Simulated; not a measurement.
# LuSi (CsCl type): a single-point run

Wanted: a converged single-point run for LuSi (CsCl type), and a check of what comes out. The structure is shown as the input types it.

Method: Kohn-Sham DFT, with the functional, basis and potentials that each input names.

## (1) The system as given

The structure is cubic, space group Pm-3m (No. 221). Conventional cell: a = 3.440 Å, b = 3.440 Å, c = 3.440 Å, α = 90.00°, β = 90.00°, γ = 90.00°. Around Lu (site symmetry m-3m) lie 8 Si at 2.98 Å. Si (site symmetry m-3m) has 8 Lu at 2.98 Å in its first shell of neighbours.

Coordinates:

```
CELL_PARAMETERS angstrom
3.43956 0.00000 0.00000
0.00000 3.43956 0.00000
0.00000 0.00000 3.43956
ATOMIC_POSITIONS crystal
Lu 0.00000 0.00000 0.00000
Si 0.50000 0.50000 0.50000
```

## (2) Running it

The input, input.yaml:

```yaml
crystal:
  lattice:
    - [3.4395551156, 0.0, 0.0]
    - [0.0, 3.4395551156, 0.0]
    - [0.0, 0.0, 3.4395551156]
  atoms:
    - { symbol: Lu, position: [0.0, 0.0, 0.0] }
    - { symbol: Si, position: [0.5, 0.5, 0.5] }
basis:
  ecutwfc: 500
  ecutrho_ratio: 4
kpoints:
  mp_grid: { grid: [10, 10, 10] }
hamiltonian:
  xc: r2scan
  hubbard: { sites: [{ species: Lu, l: p, u_eff: -5.0 }] }
scf:
  occupations: { method: gaussian, width: 0.05 }
  max_iter: 100
output:
  forces: true
  stress: true
```

Launch:

```console
$ dft run input.yaml --threads 2 --pin off --max-ram 2662MiB --backend cpu --events-out ev --progress --plain --runs-dir out
```

What happens when this is run?

The program finished normally. Convergence says nothing about whether the input makes sense.

In the input, hamiltonian.hubbard.sites is [{species: Lu, l: p, u_eff: -5.0}]. The U is negative: it rewards fractional occupations of the shell, where a positive U penalises them, and shifts its filled levels up and its empty ones down.

To check: delete hamiltonian.hubbard.sites.

Time and hardware: of two timed runs behind this (inputs of 2 atoms), the shorter needed 4.1 s of wall time and the longer 5.7 s, on 2 threads of Arm Neoverse V2. Of these: r2SCAN single point, 4.1 s. The hosts were shared, so the times are rough. The program was a development build.
